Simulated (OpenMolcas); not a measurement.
**V⁴⁺ among point charges: CASSCF and CASPT2 levels and susceptibility**

How does a field of 6 point charges split the states of V⁴⁺, and what χT follows?

Method: state-averaged CASSCF and CASPT2, spin-orbit coupling by RASSI with atomic mean-field integrals. Code: OpenMolcas 26.06.

### 1 What is computed

* Species: V⁴⁺ (vanadium, Z = 23, 19 electrons)
* Basis: ANO-RCC-VDZP [5s4p2d1f], 34 functions
* Scalar Hamiltonian: DKH2, point nucleus
* Inactive shells: 1s 2s 2p 3s 3p
* Active space: 1 electron in 5 orbitals (3d)
* Some configurations of this space: 3d
* Orbitals: optimised for each spin and parity, averaged over all roots

The outer shells:

3d
```
3d [↑ ][  ][  ][  ][  ]
```

The ion sits among 6 point charges of -2.2 e arranged as an octahedron (Oh), 1.83 Å from the ion.

Each step is its own input file, run in one work folder so that later steps find the files of earlier ones. Labels, J, g values, rates, χT and fits are worked out afterwards by a script from the matrices that RASSI stores. The input lists half of the charges; inversion (Group=XYZ) makes the rest.

### 2 GATEWAY and SEWARD: basis and integrals

Input file a.inp:

```
&GATEWAY
Coord
1

V 0.0 0.0 0.0
Basis=ANO-RCC-VDZP
Group=XYZ
NoMove
AngMom=0.0 0.0 0.0
AMFI
XField
3 Angstrom 0
1.830000 0.000000 0.000000 -2.200000
0.000000 1.830000 0.000000 -2.200000
0.000000 0.000000 1.830000 -2.200000
&SEWARD
```

Started as:

```
$ OMP_NUM_THREADS=1 MOLCAS_MEM=1689 MOLCAS_PROJECT=a pymolcas a.inp > a.log
```

Log:

```text
Basis set label: V.ANO-RCC...5S4P2D1F.

      Electronic valence basis set:
      ------------------
      Associated Effective Charge  23.000000 au
      Associated Actual Charge     23.000000 au
      Nuclear Model: Point charge

      Shell  nPrim  nBasis  Cartesian Spherical Contaminant
         s      21       5        X
         p      15       4        X
         d      10       2                 X
         f       6       1                 X
                  Relativistic Douglas-Kroll-Hess integrals:
                    - DKH order of Hamiltonian: 2
                    - DKH order of Properties : 0
                  Atomic mean-field integrals
```

### 3 Reference wave functions, doublets of even parity, 5 roots

Input file a.inp:

```
&RASSCF
FileOrb=start.orb
Symmetry=1
Spin=2
nActEl=1 0 0
Inactive=3 6
Ras2=5 0
CIRoot=5 5 1
SDav=5
CIMx=300
Iter=120 100
PrWF=0.3
OrbListing=Nothing
MaxOrb=0
>>> COPY $Project.JobIph JOB001
```

Started as:

```
$ OMP_NUM_THREADS=1 MOLCAS_MEM=1689 MOLCAS_PROJECT=a pymolcas a.inp > a.log
```

start.orb holds the contracted functions of the basis, ordered by shell, or the orbitals of the step before.

Log, shortened:

```text
[...]
      Number of active orbitals                  5
[...]
      Spin quantum number                      0.5
[...]
      Active orbitals                            5   0
[...]
      Number of CSFs                             5
      Number of root(s) required                 5
[...]
      Convergence after 10 iterations
[...]
      Natural orbitals and occupation numbers for root  1
      sym 1:   1.000000   0.000000   0.000000   0.000000   0.000000
      Natural orbitals and occupation numbers for root  2
      sym 1:   0.000000   1.000000   0.000000   0.000000  -0.000000
      Natural orbitals and occupation numbers for root  3
      sym 1:   0.000000   0.000000   0.000000   1.000000   0.000000
::    RASSCF root number  1 Total energy:   -959.97007582
::    RASSCF root number  2 Total energy:   -959.97007582
::    RASSCF root number  3 Total energy:   -959.97007582
::    RASSCF root number  4 Total energy:   -959.94002496
::    RASSCF root number  5 Total energy:   -959.94002496
```

### 4 RASSI: spin-orbit coupling between the states

Input file a.inp:

```
&RASSI
NrOfJobIphs=1 5
1 2 3 4 5
IphNames
JOB001
EJob
SpinOrbit
DIPRint=1.0
SOCoupling=1000.0
Subsets=2
Property=9
'ANGMOM' 1 'ANGMOM' 2 'ANGMOM' 3 'MLTPL  1' 1 'MLTPL  1' 2 'MLTPL  1' 3
'AMFI' 1 'AMFI' 2 'AMFI' 3
SOProperty=3
'ANGMOM' 1 'ANGMOM' 2 'ANGMOM' 3
```

Log, shortened:

```text
SPIN-FREE ENERGIES:
  (Shifted by EMIN (a.u.) =       -959.9700758194)
 SF State       Relative EMIN(au)   Rel lowest level(eV)    D:o, cm**(-1)      L_eff
     1             0.0000000000        0.0000000000              0.0000         2.0
     2             0.0000000000        0.0000000000              0.0000         2.0
     3             0.0000000000        0.0000000000              0.0000         2.0
     4             0.0300508569        0.8177254728           6595.4007         2.0
     5             0.0300508569        0.8177254728           6595.4007         2.0
     Dipole printing threshold changed to   1.00000000E+00
Eigenvalues of complex Hamiltonian:
   -----------------------------------
  (Shifted by EMIN (a.u.) =       -959.9700758194)
 SO State       Relative EMIN(au)   Rel lowest level(eV)    D:o, cm**(-1)     J-value
     1            -0.0005947164        0.0000000000              0.0000         1.7
     2            -0.0005947164        0.0000000000              0.0000         1.7
     3            -0.0005947164        0.0000000000              0.0000         1.3
     4            -0.0005947164        0.0000000000              0.0000         1.2
     5             0.0010717791        0.0453476518            365.7535         2.0
     6             0.0010717791        0.0453476518            365.7535         2.0
     7             0.0301096837        0.8355092895           6738.8369         2.1
     8             0.0301096837        0.8355092895           6738.8369         2.1
     9             0.0301096837        0.8355092895           6738.8369         1.2
    10             0.0301096837        0.8355092895           6738.8369         1.2
Weights of the five most important spin-orbit-free states for each spin-orbit state.
[...]
```

These steps took 1.8 s in all on 1 thread of AMD EPYC 9R14 (Zen 4), shared host.

States without spin-orbit coupling:

| state | degeneracy | E (cm-1) | free-ion L (%) |
| --- | --- | --- | --- |
| 2T2 | 3 | 0 | D (100) |
| 2E | 2 | 6595 | D (100) |

With spin-orbit coupling:

```json
{"E (cm-1)": "0.0", "Degeneracy": "4", "Label": "Γ8", "2S+1": "2", "g": ""}
{"E (cm-1)": "365.8", "Degeneracy": "2", "Label": "Γ7", "2S+1": "2", "g": "2.00 2.00 2.00"}
{"E (cm-1)": "6739", "Degeneracy": "4", "Label": "Γ8", "2S+1": "2", "g": ""}
```

Principal g values are given for doublets only; a zero marks a field direction without first-order Zeeman splitting.

Powder χT (cm³ K/mol): 0.01 at 2 K, 0.01 at 5 K, 0.02 at 10 K, 0.03 at 20 K, 0.07 at 50 K, 0.15 at 100 K, 0.21 at 150 K, 0.27 at 200 K, 0.32 at 250 K, 0.37 at 300 K.

A ligand-field fit to the states below 45000 cm-1 gives 10Dq = 6595 cm-1, the gap between the two states.

Orbitals of the lowest block (energies include the constant potential of the surroundings):

| shell | space | energy (hartree) | mean occupation | ⟨r²⟩ (bohr²) |
| --- | --- | --- | --- | --- |
| 1s | inactive | -201.1420 | 2.000 | 0.00589 |
| 2s | inactive | -22.4937 | 2.000 | 0.110 |
| 2p | inactive | -18.3974 | 6.000 | 0.0914 |
| 3s | inactive | -1.3827 | 2.000 | 1.03 |
| 3p | inactive | -0.1542 | 6.000 | 1.11 |
| 3d | RAS2 |  | 1.000 | 1.52 |

### 5 CASPT2: IPEA 0.25, imaginary shift 0.1 (closed shells correlated: 3s 3p)

Input file a.inp:

```
>>> COPY JOB001 $Project.JobIph
&CASPT2
Multistate=5 1 2 3 4 5
NoMult
Frozen=2 3
IPEA=0.25
Imaginary=0.1
MaxIter=60
WThr=0.0 0.3 0.05
PrWF=0.5
NoMix
```

Started as:

```
$ OMP_NUM_THREADS=1 MOLCAS_MEM=1689 MOLCAS_PROJECT=a pymolcas a.inp > a.log
```

Log:

```text
Orbital specifications:
      -----------------------

      Symmetry species                           1   2
                                                ag  au
      Frozen orbitals                            2   3
      Inactive orbitals                          1   3
      Active orbitals                            5   0
      Secondary orbitals                         7  13
      Deleted orbitals                           0   0
      Number of basis functions                 15  19
Type of calculation                        SS-CASPT2
      Fock operator                              state-specific
      IPEA shift                                 0.25
      Real shift                                 0.00
      Imaginary shift                            0.10
      The input orbitals will be transformed to quasi-canonical
Reference energy:        -959.9700758194
      E2 (Non-variational):      -0.1945423014
      Shift correction:          -0.0000676746
      E2 (Variational):          -0.1946099760
      Total energy:            -960.1646857954
      Residual norm:              0.0000003204
      Reference weight:           0.96593
      Contributions to the CASPT2 correlation energy
      Active & Virtual Only:         -0.0000000000
      One Inactive Excited:          -0.0368540188
      Two Inactive Excited:          -0.1576882826
Reference energy:        -959.9700758194
      E2 (Non-variational):      -0.1945423002
      Shift correction:          -0.0000676746
      E2 (Variational):          -0.1946099748
      Total energy:            -960.1646857942
      Residual norm:              0.0000003204
      Reference weight:           0.96593
      Contributions to the CASPT2 correlation energy
      Active & Virtual Only:         -0.0000000000
      One Inactive Excited:          -0.0368540194
      Two Inactive Excited:          -0.1576882809
::    CASPT2 Root  1     Total energy:   -960.16468580
::    CASPT2 Root  2     Total energy:   -960.16468579
::    CASPT2 Root  3     Total energy:   -960.16468580
::    CASPT2 Root  4     Total energy:   -960.13416321
::    CASPT2 Root  5     Total energy:   -960.13425252
```

This run: 0.5 s of run time, 1 thread of AMD EPYC 9R14 (Zen 4), shared host.

SS-CASPT2: lowest energy less the reference's lowest, -0.1946 hartree; reference weights 0.966.

Spin-free states, with their symmetry labels:

| state | degeneracy | E (cm-1) | free-ion L (%) |
| --- | --- | --- | --- |
| 2T2 | 3 | 0 | D (100) |
| 2E | 2 | 6689 | D (100) |

With spin-orbit coupling:

| E (cm-1) | Degeneracy | Label | 2S+1 | g |
| --- | --- | --- | --- | --- |
| 0 | 4 | Γ8 | 2 |  |
| 370 | 2 | Γ7 | 2 | 2.00 2.00 2.00 |
| 6830 | 4 | Γ8 | 2 |  |

Powder χT (cm³ K/mol): 0.01 at 2 K, 0.01 at 5 K, 0.02 at 10 K, 0.03 at 20 K, 0.07 at 50 K, 0.15 at 100 K, 0.21 at 150 K, 0.27 at 200 K, 0.32 at 250 K, 0.37 at 300 K.

A ligand-field fit to the states below 45000 cm-1 gives 10Dq = 6689 cm-1, the gap between the two states.

### 6 The methods side by side

A. CASSCF
B. SS-CASPT2, IPEA 0.25, imaginary shift 0.1 (closed shells correlated: 3s 3p)

| method | ground state | first state of that spin (cm-1) | first gap with spin-orbit (cm-1) | χT at 300 K |
| --- | --- | --- | --- | --- |
| A | 2T2 | 2E 6595 | 365.8 | 0.37 |
| B | 2T2 | 2E 6689 | 365.6 | 0.37 |

### 7 Summary of results

| quantity | value |
| --- | --- |
| method | SS-CASPT2, IPEA 0.25, imaginary shift 0.1 (closed shells correlated: 3s 3p) |
| spin-free ground state | 2T2, 3-fold in its orbital part |
| first state of the same spin within the active space | 2E at 6690 cm⁻¹ |
| lowest level | 4-fold Γ8 |
| next level | 365.6 cm⁻¹ |
| χT at 300 K | 0.37 cm³ K/mol |
| effective moment at 300 K | 1.71 μB |

Cost by method:

| method | time of its own steps | time with the reference |
| --- | --- | --- |
| A. CASSCF | 1.8 s | 1.8 s |
| B. SS-CASPT2, IPEA 0.25, imaginary shift 0.1, +3s 3p | 0.5 s | 2.3 s |

Times are of one thread on a shared host.

**Reading.** The spin-free ground state (2T2) comes to 100 % from free-ion D terms and keeps the highest spin of the shell. χT at 300 K is 0.37, against 0.38 cm³ K/mol for the spin alone; near agreement at one temperature doesn't show that the orbital moment is quenched. A ligand-field fit to the states below 45000 cm-1 gives 10Dq = 6689 cm-1, the gap between the two states. CASPT2 does not keep the components of a term degenerate, and the means are used. The field of point charges can differ much from that of real complexes. This is an electrostatic model: the charges have no orbitals.
